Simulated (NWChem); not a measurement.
# diethyl ether (C₄H₁₀O); SMILES CCOCC

```xyz
15

C     -0.1236     2.3289    -0.1898
C     -0.2995     0.9404     0.3784
O      0.5758     0.0696    -0.2821
C      0.6058    -1.2406     0.2135
C     -0.5941    -2.0820    -0.1872
H      0.9134     2.6709    -0.0564
H     -0.3465     2.3339    -1.2671
H     -0.7959     3.0429     0.3086
H     -0.0879     0.9397     1.4691
H     -1.3542     0.6176     0.2636
H      0.7112    -1.2303     1.3188
H      1.5253    -1.6943    -0.1899
H     -0.4636    -3.1211     0.1523
H     -0.7081    -2.0887    -1.2820
H     -1.5315    -1.7071     0.2511
```
Atoms are numbered in this order, from 1.

Computed with NWChem. Pople sets run with spherical d functions. The geometry was optimised at PBE0/def2-SVP. Level PBE0/6-31G*: single points from the atomic guess with DIIS by default; each run changes one setting, and all converged runs end within 0.3 mHa of each other. cgmin counts macro-iterations, each dearer than a DIIS step.

```json
[
 {"setting": "defaults", "SCF iterations": "7"},
 {"setting": "core-Hamiltonian guess", "SCF iterations": "13"},
 {"setting": "no DIIS, 40 % damping", "SCF iterations": "15"},
 {"setting": "no level shifting", "SCF iterations": "7"},
 {"setting": "quadratically convergent solver (cgmin)", "SCF iterations": "4"},
 {"setting": "occupation smearing of 0.005 Ha", "SCF iterations": "7"}
]
```
